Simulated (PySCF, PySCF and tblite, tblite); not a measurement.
# C6H9N: a scan of pyramidal angle

How do energy and shieldings of C6H9N (`C#CC1CN(C)C1`) change along pyramidal angle?

Programs: PySCF 2.14.0 with density-fitted response routines of our own, and tblite 0.8.0. All values are computed, except where a source is named. Atoms count from 0 throughout.

## Step 1: The starting structure

16 atoms, charge 0, multiplicity 1; geometry from: force field or distance geometry start.

Bonds of the start (Å): C0–C1 1.20, C0–H7 1.07, C1–C2 1.45, C2–C3 1.56, C2–C6 1.56, C2–H8 1.10, C3–H10 1.10, C3–H9 1.09, C3–N4 1.49, C5–H11 1.10, C5–H12 1.09, C5–H13 1.09, C6–H14 1.10, C6–H15 1.09, N4–C5 1.47, N4–C6 1.49.

## Step 2: GFN2-xTB relaxation, start minimum

What the job is given:

```
{"job": {"xc": "GFN2-xTB", "basis": "xTB", "kind": "relax"}, "charge": 0, "multiplicity": 1}
C      3.050400     1.134500    -0.296700
C      2.100400     0.492800     0.073300
C      0.988500    -0.301000     0.547500
C     -0.328700     0.488900     0.831000
N     -1.077400    -0.665400     0.262200
C     -2.158100    -0.186600    -0.608500
C      0.131000    -0.988400    -0.555000
H      3.880800     1.717000    -0.626100
H      1.254800    -0.986500     1.360700
H     -0.429200     1.436000     0.311200
H     -0.534600     0.654100     1.899200
H     -2.965300     0.225600     0.007400
H     -1.845000     0.586800    -1.309600
H     -2.568200    -1.023000    -1.178200
H      0.181100    -0.512800    -1.540600
H      0.311900    -2.063100    -0.655500
```

Started as:

```bash
> OMP_NUM_THREADS=1 python ens_run.py task.json out
```

One launch serves the whole session.

What it wrote:

```text
step      E/eV     max force
  0    -551.16477    2.673
  1    -551.31654    1.063
  2    -551.33714    2.318
  3    -551.36910    0.737
  4    -551.37888    0.266
  5    -551.38502    0.228
  6    -551.39196    0.322
  7    -551.39794    0.278
  8    -551.40418    0.227
  9    -551.41003    0.177
 10    -551.41522    0.229
 11    -551.41879    0.158
 12    -551.42079    0.089
 13    -551.42201    0.078
 14    -551.42297    0.088
 15    -551.42383    0.076
 16    -551.42456    0.054
 17    -551.42500    0.037
 18    -551.42519    0.032
 19    -551.42530    0.027
 20    -551.42544    0.035
 21    -551.42559    0.029
 22    -551.42572    0.024
 23    -551.42580    0.024
 24    -551.42587    0.023
 25    -551.42594    0.024
 26    -551.42604    0.027
 27    -551.42615    0.031
 28    -551.42630    0.049
 29    -551.42652    0.070
 30    -551.42687    0.080
 31    -551.42733    0.076
 32    -551.42779    0.061
 33    -551.42822    0.058
 34    -551.42870    0.080
 35    -551.42923    0.091
 36    -551.42969    0.066
 37    -551.43002    0.038
 38    -551.43025    0.034
 39    -551.43045    0.047
 40    -551.43059    0.035
 41    -551.43067    0.016
 42    -551.43071    0.016
 43    -551.43075    0.026
 44    -551.43081    0.028
 45    -551.43088    0.018
 46    -551.43096    0.022
 47    -551.43103    0.026
 48    -551.43111    0.028
 49    -551.43119    0.021
 50    -551.43126    0.017
 51    -551.43130    0.019
 52    -551.43135    0.021
 53    -551.43138    0.017
 54    -551.43140    0.007
 55    -551.43140    0.002
```

Gain 0.267 eV; displacement 0.14 Å root mean square.

## Step 3: Relaxed scan, pyramidal angle

What the job is given:

```
{"job": {"xc": "GFN2-xTB", "basis": "xTB", "coordinate": [["t", [6, 3, 5, 4], 0.3333333333333333], ["t", [3, 5, 6, 4], 0.3333333333333333], ["t", [5, 6, 3, 4], 0.3333333333333333]], "kind": "drive"}, "charge": 0, "multiplicity": 1}
C      2.945293     1.189184    -0.379857
C      2.077801     0.495730     0.067969
C      0.991656    -0.309381     0.562061
C     -0.314433     0.430219     0.916215
N     -1.068828    -0.569065     0.158475
C     -2.140663    -0.108977    -0.681466
C      0.148580    -1.057084    -0.490705
H      3.722659     1.785765    -0.754029
H      1.333683    -0.962836     1.365744
H     -0.352353     1.438896     0.484573
H     -0.588386     0.473640     1.971631
H     -2.928768     0.303796    -0.052337
H     -1.820964     0.664140    -1.400072
H     -2.541514    -0.956687    -1.236504
H      0.301641    -0.663050    -1.503969
H      0.226996    -2.145347    -0.505642
```

What it wrote:

```text
point  coordinate     E/eV
  0     36.200     -551.43136
  1     42.800     -551.34240
```

## Step 4: Relaxed scan, pyramidal angle

job is that of step 3.

What it wrote:

```text
point  coordinate     E/eV
  0     26.900     -551.35960
  1     14.000     -551.20349
  2      0.300     -551.11456
  3    -13.500     -551.14305
  4    -26.400     -551.24726
  5    -36.100     -551.38802
  6    -42.900     -551.29603
```

The highest point is number 2, 5.7 kcal/mol above the first.

## Step 5: Shieldings, coordinate held at -42.9: PBE0/pcSseg-1

What the job is given:

```
{"job": {"kind": "nmr", "xc": "PBE0", "basis": "pcSseg-1", "every": 1, "pop": false}, "charge": 0, "multiplicity": 1}
C      3.174540     0.982279    -0.163799
C      2.143560     0.461927     0.150707
C      0.900141    -0.173077     0.510399
C     -0.319681     0.758292     0.564783
N     -0.837202     0.221044    -0.718437
C     -2.178985    -0.302573    -0.555065
C      0.170717    -0.866457    -0.650001
H      4.080675     1.437095    -0.431952
H      1.049074    -0.789841     1.399802
H     -0.105646     1.827525     0.510961
H     -0.974386     0.562084     1.418887
H     -2.272423    -0.981152     0.304896
H     -2.869275     0.531121    -0.421731
H     -2.463396    -0.841736    -1.459361
H      0.741012    -0.962002    -1.576195
H     -0.248175    -1.839965    -0.379387
```

What it wrote:

```text
coarse grid: 13160 points
cycle   1  E = -288.2166041365  dE =  9.697e-01  |g| = 3.891e-01  |ddm| = 3.671e+00
cycle   2  E = -288.2249188328  dE = -8.315e-03  |g| = 3.542e-01  |ddm| = 9.376e-01
cycle   3  E = -288.2562630830  dE = -3.134e-02  |g| = 7.630e-02  |ddm| = 4.406e-01
cycle   4  E = -288.2571964961  dE = -9.334e-04  |g| = 3.727e-02  |ddm| = 7.918e-02
cycle   5  E = -288.2574754411  dE = -2.789e-04  |g| = 1.368e-02  |ddm| = 3.347e-02
cycle   6  E = -288.2575154876  dE = -4.005e-05  |g| = 4.600e-03  |ddm| = 1.315e-02
cycle   7  E = -288.2575204205  dE = -4.933e-06  |g| = 4.649e-04  |ddm| = 3.763e-03
final grid: 126592 points
cycle   8  E = -288.3009854194  dE = -3.625e-05  |g| = 7.748e-03  |ddm| = 4.793e-02
cycle   9  E = -288.3009810991  dE =  4.320e-06  |g| = 8.853e-03  |ddm| = 1.588e-02
cycle  10  E = -288.3010006049  dE = -1.951e-05  |g| = 1.548e-03  |ddm| = 8.654e-03
cycle  11  E = -288.3010011478  dE = -5.430e-07  |g| = 4.467e-04  |ddm| = 1.358e-03
cycle  12  E = -288.3010011933  dE = -4.550e-08  |g| = 1.225e-04  |ddm| = 4.039e-04
cycle  13  E = -288.3010011967  dE = -3.414e-09  |g| = 2.980e-05  |ddm| = 1.269e-04
cycle  14  E = -288.3010011969  dE = -1.570e-10  |g| = 1.030e-05  |ddm| = 3.245e-05
converged SCF energy = -288.3010011969

GIAO shielding tensors (ppm)
atom      isotropic    diamagn.    paramagn.     s11        s22        s33       span
  0 C      110.090     257.851    -147.761     42.312     44.438    243.519    201.207
  1 C       94.364     257.639    -163.275    -10.140     -4.447    297.680    307.820
  2 C      169.388     248.457     -79.069    158.228    174.382    175.553     17.325
  3 C      120.496     247.955    -127.460     93.682    107.112    160.693     67.012
  4 N      228.193     321.331     -93.138    188.472    230.035    266.072     77.600
  5 C      133.081     246.041    -112.960     98.910    120.473    179.860     80.950
  6 C      120.137     248.236    -128.100     93.575    106.658    160.177     66.603
  7 H       30.026      34.097      -4.071     25.054     25.162     39.862     14.808
  8 H       28.812      28.802       0.010     22.423     30.120     33.892     11.469
  9 H       27.857      29.827      -1.971     24.807     26.437     32.326      7.519
 10 H       28.827      31.538      -2.711     25.784     28.656     32.041      6.257
 11 H       29.984      29.997      -0.013     26.974     28.730     34.247      7.273
 12 H       29.216      28.731       0.485     24.852     26.741     36.057     11.205
 13 H       29.208      28.653       0.555     24.826     26.739     36.059     11.233
 14 H       27.848      29.816      -1.968     24.787     26.472     32.285      7.498
 15 H       28.801      31.462      -2.661     25.769     28.625     32.009      6.240
```

It took 13 s on 1 thread of AMD EPYC 9R45, shared host; peak memory 0.74 GiB.

This run: HOMO -6.57 eV, LUMO 0.96 eV; dipole 1.56 D.

Orbitals, density, ELF and potential are computed afterwards from the orbital file.

Frontier orbitals at PBE0/pcSseg-1, with the share of their density that lies nearest to each atom:

```
orbital  energy (eV)                                                   lies on
   HOMO        -6.57                                          N4 60 %; H11 7 %
   LUMO         0.96  H8 20 %; C0, C1 about 15 % each; H10, H15 about 9 % each
```

ELF in a plane through or near 8 of the atoms.

Ten even steps from '0' (0.00) to '9' (1.00):
```
0000000000000000000000000000
0000000000000000000000000000
0000000000000000000000000000
0000000000003410000000000000
0000000000079981000000000000
0000000110079991001640000000
0000002441059982007993000000
0000124665106863029996000000
0002887687501477449994000000
0007998277610173663861000000
0008999278610272653861000000
0003887687401477449994000000
0000134665117863039996000000
0000001441059982008993000000
0000000110079991002740000000
0000000000079980000000000000
0000000000003310000000000000
0000000000000000000000000000
0000000000000000000000000000
0000000000000000000000000000
```
The map spans 13.7 Å across and 8.8 Å up, centred on the molecule. Atoms in the plane (x, y in Å): C0 (-3.3, 0.0), N4 (0.8, 0.0), C5 (2.2, 0.0), H7 (-4.3, 0.0), H9 (-0.4, 1.8), H12 (2.7, 0.9), H13 (2.7, -0.9), H14 (-0.4, -1.8).

On the surface of density 0.002 e/bohr³ the electrostatic potential runs from -1.61 V near N4 to 1.23 V near H7.

## Step 6: Shieldings, coordinate held at 0.3: PBE0/pcSseg-1

What the job is given:

```
{"job": {"kind": "nmr", "xc": "PBE0", "basis": "pcSseg-1", "every": 1, "pop": false}, "charge": 0, "multiplicity": 1}
C      3.043040     1.151559    -0.313525
C      2.132096     0.487915     0.090393
C      1.008205    -0.290142     0.544506
C     -0.270679     0.522860     0.860511
N     -0.930686    -0.195937    -0.189207
C     -2.258259    -0.132792    -0.690174
C      0.198060    -0.991573    -0.572705
H      3.851143     1.726020    -0.655824
H      1.314804    -0.958261     1.350968
H     -0.171932     1.605638     0.694493
H     -0.687872     0.357882     1.864681
H     -2.941228     0.137785     0.118145
H     -2.379514     0.604816    -1.501639
H     -2.549145    -1.112165    -1.076244
H      0.575117    -0.808347    -1.589562
H      0.065106    -2.074914    -0.437602
```

What it wrote:

```text
coarse grid: 13160 points
cycle   1  E = -288.2147710494  dE =  1.040e+00  |g| = 3.806e-01  |ddm| = 3.734e+00
cycle   2  E = -288.2177575523  dE = -2.987e-03  |g| = 3.815e-01  |ddm| = 9.671e-01
cycle   3  E = -288.2528063189  dE = -3.505e-02  |g| = 7.321e-02  |ddm| = 5.239e-01
cycle   4  E = -288.2537195787  dE = -9.133e-04  |g| = 3.045e-02  |ddm| = 1.060e-01
cycle   5  E = -288.2538834878  dE = -1.639e-04  |g| = 1.440e-02  |ddm| = 3.290e-02
cycle   6  E = -288.2539309753  dE = -4.749e-05  |g| = 3.262e-03  |ddm| = 1.283e-02
cycle   7  E = -288.2539335247  dE = -2.549e-06  |g| = 4.883e-04  |ddm| = 2.719e-03
final grid: 126592 points
cycle   8  E = -288.2972468461  dE = -3.325e-05  |g| = 7.221e-03  |ddm| = 4.552e-02
cycle   9  E = -288.2972427237  dE =  4.122e-06  |g| = 8.336e-03  |ddm| = 1.688e-02
cycle  10  E = -288.2972601494  dE = -1.743e-05  |g| = 1.692e-03  |ddm| = 9.436e-03
cycle  11  E = -288.2972607947  dE = -6.453e-07  |g| = 3.996e-04  |ddm| = 1.406e-03
cycle  12  E = -288.2972608294  dE = -3.467e-08  |g| = 1.497e-04  |ddm| = 4.331e-04
cycle  13  E = -288.2972608342  dE = -4.812e-09  |g| = 2.583e-05  |ddm| = 1.401e-04
cycle  14  E = -288.2972608343  dE = -1.265e-10  |g| = 8.334e-06  |ddm| = 3.439e-05
converged SCF energy = -288.2972608343

GIAO shielding tensors (ppm)
atom      isotropic    diamagn.    paramagn.     s11        s22        s33       span
  0 C      109.507     257.214    -147.707     43.381     43.608    241.533    198.152
  1 C       94.672     258.279    -163.607     -7.792     -6.747    298.556    306.349
  2 C      167.154     250.987     -83.832    157.603    170.528    173.332     15.729
  3 C      124.669     244.568    -119.899    107.610    111.242    155.154     47.544
  4 N      270.950     331.113     -60.163    172.919    297.234    342.697    169.779
  5 C      150.342     241.926     -91.584    127.354    133.385    190.286     62.932
  6 C      124.649     244.787    -120.137    107.543    111.208    155.197     47.653
  7 H       30.015      33.845      -3.830     25.070     25.228     39.746     14.676
  8 H       28.630      28.861      -0.231     23.000     28.791     34.101     11.101
  9 H       27.856      29.936      -2.080     24.793     26.414     32.361      7.568
 10 H       27.673      30.151      -2.478     24.641     25.879     32.500      7.858
 11 H       29.330      28.263       1.066     24.992     27.062     35.934     10.942
 12 H       28.812      28.063       0.749     23.317     27.096     36.022     12.705
 13 H       29.334      28.185       1.149     25.016     27.058     35.928     10.912
 14 H       27.855      29.870      -2.015     24.793     26.412     32.360      7.567
 15 H       27.672      30.060      -2.388     24.635     25.883     32.498      7.863
```

Run time: 9.2 s. Hardware: 1 thread of AMD EPYC 9R45, shared host; peak memory 0.81 GiB.

Key values: HOMO -5.46 eV, LUMO 1.01 eV; dipole 0.81 D.

## Step 7: Shieldings, coordinate held at 42.8: PBE0/pcSseg-1

What the job is given:

```
{"job": {"kind": "nmr", "xc": "PBE0", "basis": "pcSseg-1", "every": 1, "pop": false}, "charge": 0, "multiplicity": 1}
C      2.942915     1.193581    -0.384877
C      2.063636     0.507054     0.050105
C      0.980745    -0.299847     0.546826
C     -0.330444     0.411894     0.910012
N     -1.107273    -0.659183     0.241622
C     -2.098404    -0.111629    -0.663075
C      0.125289    -1.055268    -0.480211
H      3.727520     1.785097    -0.751334
H      1.330558    -0.951652     1.348829
H     -0.422613     1.385142     0.416131
H     -0.560447     0.519167     1.971437
H     -2.905935     0.329523    -0.077624
H     -1.685504     0.655408    -1.333208
H     -2.511336    -0.921378    -1.265882
H      0.199369    -0.616590    -1.481016
H      0.264113    -2.135831    -0.544616
```

What it wrote:

```text
coarse grid: 13160 points
cycle   1  E = -288.2219722695  dE =  9.744e-01  |g| = 3.777e-01  |ddm| = 3.688e+00
cycle   2  E = -288.2329845386  dE = -1.101e-02  |g| = 3.263e-01  |ddm| = 8.943e-01
cycle   3  E = -288.2593908745  dE = -2.641e-02  |g| = 7.063e-02  |ddm| = 3.897e-01
cycle   4  E = -288.2601259772  dE = -7.351e-04  |g| = 3.883e-02  |ddm| = 8.363e-02
cycle   5  E = -288.2604446349  dE = -3.187e-04  |g| = 1.296e-02  |ddm| = 3.779e-02
cycle   6  E = -288.2604810054  dE = -3.637e-05  |g| = 4.095e-03  |ddm| = 1.267e-02
cycle   7  E = -288.2604848104  dE = -3.805e-06  |g| = 6.473e-04  |ddm| = 4.280e-03
final grid: 126592 points
cycle   8  E = -288.3043593842  dE = -4.102e-05  |g| = 7.709e-03  |ddm| = 4.900e-02
cycle   9  E = -288.3043554804  dE =  3.904e-06  |g| = 8.723e-03  |ddm| = 1.522e-02
cycle  10  E = -288.3043743855  dE = -1.891e-05  |g| = 1.481e-03  |ddm| = 8.249e-03
cycle  11  E = -288.3043748735  dE = -4.880e-07  |g| = 4.809e-04  |ddm| = 1.317e-03
cycle  12  E = -288.3043749270  dE = -5.353e-08  |g| = 1.247e-04  |ddm| = 4.206e-04
cycle  13  E = -288.3043749306  dE = -3.574e-09  |g| = 3.294e-05  |ddm| = 1.410e-04
cycle  14  E = -288.3043749308  dE = -2.132e-10  |g| = 9.914e-06  |ddm| = 3.990e-05
converged SCF energy = -288.3043749308

GIAO shielding tensors (ppm)
atom      isotropic    diamagn.    paramagn.     s11        s22        s33       span
  0 C      109.616     257.134    -147.518     40.738     45.864    242.247    201.508
  1 C       96.395     258.130    -161.735     -7.977     -1.652    298.815    306.792
  2 C      168.301     250.522     -82.222    152.321    170.919    181.662     29.341
  3 C      119.068     248.748    -129.680     90.265    105.798    161.139     70.874
  4 N      227.761     324.427     -96.666    189.572    237.511    256.199     66.627
  5 C      133.094     246.298    -113.204     93.789    124.073    181.419     87.630
  6 C      119.096     249.128    -130.032     90.353    105.794    161.140     70.786
  7 H       30.085      33.946      -3.861     25.114     25.268     39.872     14.758
  8 H       28.750      28.886      -0.136     23.579     28.687     33.983     10.404
  9 H       29.085      31.189      -2.104     25.862     29.705     31.687      5.825
 10 H       27.856      30.372      -2.516     24.977     25.861     32.732      7.755
 11 H       29.124      28.806       0.318     24.675     26.593     36.104     11.429
 12 H       29.950      30.093      -0.142     26.807     29.110     33.934      7.127
 13 H       29.127      28.732       0.395     24.689     26.593     36.099     11.410
 14 H       29.087      31.171      -2.084     25.862     29.716     31.683      5.821
 15 H       27.859      30.287      -2.428     24.978     25.863     32.735      7.757
```

Wall time 9.3 s (1 thread of AMD EPYC 9R45, shared host); peak memory 0.82 GiB.

This run: HOMO -6.71 eV, LUMO 1.05 eV; dipole 0.74 D.

## Step 8: Shieldings, coordinate held at -26.4: PBE0/pcSseg-1

What the job is given:

```
{"job": {"kind": "nmr", "xc": "PBE0", "basis": "pcSseg-1", "every": 1, "pop": false}, "charge": 0, "multiplicity": 1}
C      3.045686     1.145822    -0.307720
C      2.128914     0.486475     0.089348
C      0.999690    -0.287198     0.539772
C     -0.270481     0.548905     0.816363
N     -0.824263     0.057602    -0.427014
C     -2.222923    -0.132290    -0.685197
C      0.195109    -0.955167    -0.598299
H      3.855364     1.718508    -0.648824
H      1.298182    -0.956263     1.348871
H     -0.137764     1.634039     0.838839
H     -0.811223     0.232133     1.721822
H     -2.816259     0.082018     0.209000
H     -2.558287     0.532154    -1.487705
H     -2.424231    -1.164616    -0.986367
H      0.660496    -0.945150    -1.587709
H     -0.125773    -1.981230    -0.360135
```

What it wrote:

```text
coarse grid: 13160 points
cycle   1  E = -288.2157144373  dE =  1.014e+00  |g| = 3.908e-01  |ddm| = 3.682e+00
cycle   2  E = -288.2196687802  dE = -3.954e-03  |g| = 3.845e-01  |ddm| = 9.908e-01
cycle   3  E = -288.2559147811  dE = -3.625e-02  |g| = 7.596e-02  |ddm| = 5.112e-01
cycle   4  E = -288.2569042658  dE = -9.895e-04  |g| = 3.063e-02  |ddm| = 8.572e-02
cycle   5  E = -288.2570736764  dE = -1.694e-04  |g| = 1.341e-02  |ddm| = 3.087e-02
cycle   6  E = -288.2571129776  dE = -3.930e-05  |g| = 4.174e-03  |ddm| = 1.240e-02
cycle   7  E = -288.2571171934  dE = -4.216e-06  |g| = 4.289e-04  |ddm| = 3.320e-03
final grid: 126592 points
cycle   8  E = -288.3001697665  dE = -3.348e-05  |g| = 7.504e-03  |ddm| = 4.359e-02
cycle   9  E = -288.3001647705  dE =  4.996e-06  |g| = 8.770e-03  |ddm| = 1.676e-02
cycle  10  E = -288.3001839874  dE = -1.922e-05  |g| = 1.777e-03  |ddm| = 9.679e-03
cycle  11  E = -288.3001847021  dE = -7.147e-07  |g| = 4.119e-04  |ddm| = 1.467e-03
cycle  12  E = -288.3001847397  dE = -3.759e-08  |g| = 1.417e-04  |ddm| = 4.132e-04
cycle  13  E = -288.3001847440  dE = -4.290e-09  |g| = 2.800e-05  |ddm| = 1.254e-04
cycle  14  E = -288.3001847441  dE = -1.457e-10  |g| = 8.989e-06  |ddm| = 3.153e-05
converged SCF energy = -288.3001847441

GIAO shielding tensors (ppm)
atom      isotropic    diamagn.    paramagn.     s11        s22        s33       span
  0 C      110.879     257.792    -146.913     42.620     45.361    244.656    202.036
  1 C       93.858     257.757    -163.899     -9.989     -5.794    297.358    307.347
  2 C      166.652     250.279     -83.627    158.601    170.107    171.248     12.647
  3 C      122.236     246.035    -123.800    105.063    106.459    155.185     50.121
  4 N      253.388     326.928     -73.540    175.363    276.409    308.391    133.028
  5 C      143.666     243.328     -99.661    118.258    120.480    192.261     74.003
  6 C      122.300     246.391    -124.090    105.162    106.452    155.287     50.125
  7 H       30.062      34.082      -4.020     25.041     25.197     39.948     14.906
  8 H       28.814      28.908      -0.095     22.820     29.516     34.105     11.285
  9 H       27.928      29.972      -2.043     24.828     26.014     32.942      8.114
 10 H       28.288      30.850      -2.561     25.901     27.008     31.955      6.054
 11 H       29.516      28.762       0.753     25.839     27.151     35.557      9.718
 12 H       28.630      28.046       0.584     22.967     26.673     36.250     13.283
 13 H       29.515      28.694       0.821     25.841     27.137     35.567      9.726
 14 H       27.928      29.916      -1.988     24.832     26.008     32.945      8.113
 15 H       28.286      30.817      -2.531     25.888     27.015     31.954      6.066
```

Wall time 9.1 s (1 thread of AMD EPYC 9R45, shared host); peak memory 0.82 GiB.

In short: HOMO -5.83 eV, LUMO 1.05 eV; dipole 1.30 D.

(Part 1 of 4 ends here.)
